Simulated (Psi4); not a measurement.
**SnH4S (SMILES [H][Sn]([H])([H])[SH]): TPSSh/def2-TZVP (core potential)**

What is the vertical ionisation energy of SnH4S at TPSSh/def2-TZVP (core potential)? 

The calculation is run with Psi4 1.11.

3 further runs of the same task are left out: 3 set aside as unsound or not needed.

**1. The molecule**

SnH4S: 6 atoms, total charge 0, spin state singlet. As SMILES, `[H][Sn]([H])([H])[SH]`. Geometry: a GFN2-xTB relaxation, a rough one for these elements and not checked as a minimum.

Bond lengths: Sn1–S2 2.389 Å, S2–H3 1.324 Å, Sn1–H4 1.663 Å, Sn1–H5 1.673 Å, Sn1–H6 1.676 Å. Angles: Sn1–S2–H3 95.6°, S2–Sn1–H4 106.7°, S2–Sn1–H5 110.6°, S2–Sn1–H6 110.3°, H4–Sn1–H5 110.1°, H4–Sn1–H6 110.0°, H5–Sn1–H6 109.1°.

**2. Energy and gradient at TPSSh/def2-TZVP (core potential)**

File input.in:

```
memory 1600 MB

molecule {
  0 1
  Sn     0.200320    -0.012540    -0.547580
  S      0.253630     0.008640     1.840730
  H     -1.059420     0.065470     1.998090
  H      1.781600    -0.013620    -1.062170
  H     -0.593590     1.340570    -1.129870
  H     -0.582540    -1.388520    -1.099190
  symmetry c1
  no_reorient
  no_com
}

set {
  basis                def2-TZVP
  reference            rks
  puream               true
  e_convergence        1e-09
  d_convergence        1e-08
  scf_type             pk
  dft_radial_points    99
  dft_spherical_points 590
}

result, w = gradient("tpssh", return_wfn=True)
oeprop(w, "MULLIKEN_CHARGES", "QUADRUPOLE", "MAYER_INDICES", title="TPSSH")
```

The run is started by

```sh
$ psi4 -n 1 input.in input.out
```

input.out:

```text
[...]
    !!!  WARNING: ECP capability is in beta. Please check occupations closely.  !!!
[...]
  Running in c1 symmetry.
[...]
  Nuclear repulsion =  117.999332221613912
[...]
  Multiplicity = 1
[...]
  Nalpha       = 21
  Nbeta        = 21
[...]
    Number of basis functions: 111
[...]
 WARNING: Atomic UHF is not converging! Try casting from a smaller basis or call Rob at CCMST.
   -------------------------
[...]
   @RKS iter   1:  -614.61454681812654   -1.03045e+00   6.70379e-03 ADIIS/DIIS
[...]
   @RKS iter  11:  -614.85805986831815   -2.30784e-11   4.44864e-09 DIIS
[...]
    Orbital Energies [Eh]
    ---------------------
    Doubly Occupied:
       1A    -88.708082     2A     -7.856195     3A     -5.805855
       4A     -5.803159     5A     -5.797632     6A     -5.035400
       7A     -3.390382     8A     -3.387655     9A     -3.387172
      10A     -0.998474    11A     -0.997062    12A     -0.996364
      13A     -0.992015    14A     -0.991898    15A     -0.700966
      16A     -0.508821    17A     -0.394644    18A     -0.331919
      19A     -0.328073    20A     -0.301901    21A     -0.245227
[...]
  @RKS Final Energy:  -614.85805986831815
   => Energetics <=
    Nuclear Repulsion Energy =            117.9993322216139120
    One-Electron Energy =               -1163.9964704601284211
    Two-Electron Energy =                 471.9802505550762248
    DFT Exchange-Correlation Energy =     -40.8411721848798024
    Empirical Dispersion Energy =           0.0000000000000000
    VV10 Nonlocal Energy =                  0.0000000000000000
    Total Energy =                       -614.8580598683180369
[...]
  -Total Gradient:
     Atom            X                  Y                   Z
    ------   -----------------  -----------------  -----------------
       1        0.003618583401     0.000813912707    -0.001169526351
       2       -0.011836319108     0.000238630114    -0.005684179005
       3        0.010496238850    -0.000395131881    -0.000036144772
       4       -0.012207484067    -0.000011200527     0.002020089076
       5        0.005194927959    -0.008749064060     0.002571516445
       6        0.004734371200     0.008103388606     0.002296383994
[...]
 Multipole Moments:
 ------------------------------------------------------------------------------------
     Multipole            Electronic (a.u.)      Nuclear  (a.u.)        Total (a.u.)
 ------------------------------------------------------------------------------------
 L = 1.  Multiply by 2.5417464519 to convert [e a0] to [Debye]
 Dipole X            :        -15.4294038           15.1389172           -0.2904865
 Dipole Y            :          0.2659000           -0.2527320            0.0131681
 Dipole Z            :        -30.8958775           30.4468516           -0.4490259
 Magnitude           :                                                    0.5349581
 L = 2.  Multiply by 1.3450342976 to convert [e a0^2] to [Debye ang]
 Quadrupole XX       :        -53.8494219           24.6412055          -29.2082164
 Quadrupole XY       :          0.2397259           -0.3596369           -0.1199111
[...]
  Mulliken Charges: (a.u.)
   Center  Symbol    Alpha    Beta     Spin     Total
       1    SN    10.76305 10.76305  0.00000  0.47390
       2     S     8.22073  8.22073  0.00000 -0.44146
       3     H     0.42087  0.42087  0.00000  0.15826
       4     H     0.52960  0.52960  0.00000 -0.05920
       5     H     0.53273  0.53273  0.00000 -0.06547
       6     H     0.53302  0.53302  0.00000 -0.06604
   Total alpha = 21.00000, Total beta = 21.00000, Total charge = -0.00000
  Mayer Bond Indices:
[...]
```

Wall time 53 s (1 thread of Intel Xeon 6975P-C (Granite Rapids), shared host); peak memory 0.67 GiB.

**3. The doublet cation**

File job.json:

```json
{
 "schema_name": "qcschema_input",
 "schema_version": 1,
 "molecule": {
  "schema_name": "qcschema_molecule",
  "schema_version": 2,
  "symbols": ["Sn", "S", "H", "H", "H", "H"],
  "geometry": [0.37854994, -0.02369717, -1.03477623, 0.47929124, 0.01632723, 3.47847557, -2.00201365, 0.12372037, 3.77584287, 3.36673606, -0.02573807, -2.0072104, -1.12172253, 2.53331015, -2.13514486, -1.10084106, -2.62392252, -2.07716806],
  "molecular_charge": 1,
  "molecular_multiplicity": 2,
  "fix_symmetry": "c1"
 },
 "driver": "gradient",
 "model": {
  "method": "tpssh",
  "basis": "def2-TZVP"
 },
 "keywords": {
  "reference": "uks",
  "puream": true,
  "e_convergence": 1e-09,
  "d_convergence": 1e-08,
  "scf_type": "pk",
  "dft_radial_points": 99,
  "dft_spherical_points": 590,
  "maxiter": 200,
  "scf_properties": ["LOWDIN_CHARGES", "WIBERG_LOWDIN_INDICES", "DIPOLE"]
 }
}
```

The run is started by

```sh
$ psi4 --qcschema job.json -n 1 --memory 1600MB
```

stdout, cut to the lines that bear on the results:

```text
[...]
    !!!  WARNING: ECP capability is in beta. Please check occupations closely.  !!!
[...]
  Running in c1 symmetry.
[...]
  Nuclear repulsion =  117.999332275862997
[...]
  Multiplicity = 2
[...]
  Nalpha       = 21
  Nbeta        = 20
[...]
    Number of basis functions: 111
[...]
 WARNING: Atomic UHF is not converging! Try casting from a smaller basis or call Rob at CCMST.
   -------------------------
[...]
   @UKS iter   1:  -614.30217465243516   -7.15415e-01   6.10225e-03 DIIS/ADIIS
[...]
   @UKS iter  15:  -614.51075076124778   -3.52429e-12   6.79645e-09 DIIS
[...]
   @S^2 Observed:                7.572522705E-01
[...]
  @UKS Final Energy:  -614.51075076124778
   => Energetics <=
    Nuclear Repulsion Energy =            117.9993322758629972
    One-Electron Energy =               -1153.6580249537664713
    Two-Electron Energy =                 461.7231920901160720
    DFT Exchange-Correlation Energy =     -40.5752501734603612
    Empirical Dispersion Energy =           0.0000000000000000
    VV10 Nonlocal Energy =                  0.0000000000000000
    Total Energy =                       -614.5107507612477775
[...]
 Multipole Moments:
 ------------------------------------------------------------------------------------
     Multipole            Electronic (a.u.)      Nuclear  (a.u.)        Total (a.u.)
 ------------------------------------------------------------------------------------
 L = 1.  Multiply by 2.5417464519 to convert [e a0] to [Debye]
 Dipole X            :          0.4990668           -0.9838594           -0.4847926
 Dipole Y            :         -0.3491560            0.3700794            0.0209234
 Dipole Z            :        -33.4152218           34.5741489            1.1589271
 Magnitude           :                                                    1.2564130
[...]
  -Total Gradient:
     Atom            X                  Y                   Z
    ------   -----------------  -----------------  -----------------
       1       -0.006915756167     0.000219977049     0.034119818930
       2       -0.014333483243     0.000542779126    -0.019459966571
       3        0.016198682446    -0.000712553971    -0.003416375447
       4       -0.010290191512     0.000183953767    -0.003599587862
       5        0.007926697634    -0.008577633572    -0.003687207414
       6        0.007413403504     0.008344113748    -0.003956060608
[...]
```

The result, in JSON:

```text
{
 "driver": "gradient",
 "model": {
  "method": "tpssh",
  "basis": "def2-TZVP"
 },
 "success": true,
 "return_result": [-0.006915756166601117, 0.00021997704890888904, 0.03411981893013311, -0.014333483242683548, 0.0005427791257015622, -0.01945996657149876, 0.01619868244553127, -0.0007125539706377935, -0.0034163754473475402, -0.010290191512475566, 0.00018395376741118987, -0.003599587862023558, 0.007926697634260217, -0.008577633572039792, -0.0036872074138376842, 0.007413403504038955, 0.008344113747870655, -0.00395606060812409],
 "properties": {
  "calcinfo_nbasis": 111,
  "calcinfo_nmo": 111,
  "calcinfo_nalpha": 21,
  "calcinfo_nbeta": 20,
  "calcinfo_natom": 6,
  "nuclear_repulsion_energy": 117.999332275863,
  "return_energy": -614.5107507612478,
  "return_gradient": [-0.006915756166601117, 0.00021997704890888904, 0.03411981893013311, -0.014333483242683548, 0.0005427791257015622, -0.01945996657149876, 0.01619868244553127, -0.0007125539706377935, -0.0034163754473475402, -0.010290191512475566, 0.00018395376741118987, -0.003599587862023558, 0.007926697634260217, -0.008577633572039792, -0.0036872074138376842, 0.007413403504038955, 0.008344113747870655, -0.00395606060812409],
  "scf_one_electron_energy": -1153.6580249537665,
  "scf_two_electron_energy": 461.7231920901161,
  "scf_xc_energy": -40.57525017346036,
  "scf_dipole_moment": [-0.4847926338352303, 0.020923407616788015, 1.1589271038799396],
  "scf_total_energy": -614.5107507612478,
  "scf_total_gradient": [-0.006915756166601117, 0.00021997704890888904, 0.03411981893013311, -0.014333483242683548, 0.0005427791257015622, -0.01945996657149876, 0.01619868244553127, -0.0007125539706377935, -0.0034163754473475402, -0.010290191512475566, 0.00018395376741118987, -0.003599587862023558, 0.007926697634260217, -0.008577633572039792, -0.0036872074138376842, 0.007413403504038955, 0.008344113747870655, -0.00395606060812409],
  "scf_iterations": 15
 }
}
```

It took 95 s on 1 thread of Intel Xeon 6975P-C (Granite Rapids), shared host; peak memory 0.66 GiB.

**4. Results**

Level: TPSSh/def2-TZVP (core potential).

| quantity | value |
| --- | --- |
| singlet SnH4S: total energy | -614.85806 Eh |
| singlet SnH4S: dipole moment | 1.36 D |
| singlet SnH4S: HOMO energy | -6.67 eV |
| singlet SnH4S: LUMO energy | -0.88 eV |
| singlet SnH4S: HOMO–LUMO gap | 5.79 eV |
| singlet SnH4S: largest force on an atom | 0.675 eV/Å |
| doublet cation: total energy | -614.51075 Eh |
| doublet cation: HOMO energy (highest over α and β) | -14.07 eV |
| doublet cation: LUMO energy (lowest over α and β) | -12.13 eV |
| doublet cation: ⟨S²⟩ | 0.757 |
| doublet cation: largest force on an atom | 1.790 eV/Å |
| vertical ionisation energy (to the doublet cation) | 9.451 eV |

In words: The vertical ionisation energy comes to 9.45 eV (218 kcal/mol). The largest force (singlet SnH4S) is 0.68 eV/Å: the shape isn't a stationary point for this species at this level. −ε(HOMO) before ionisation, 6.67 eV, is 2.78 eV below this ionisation energy.
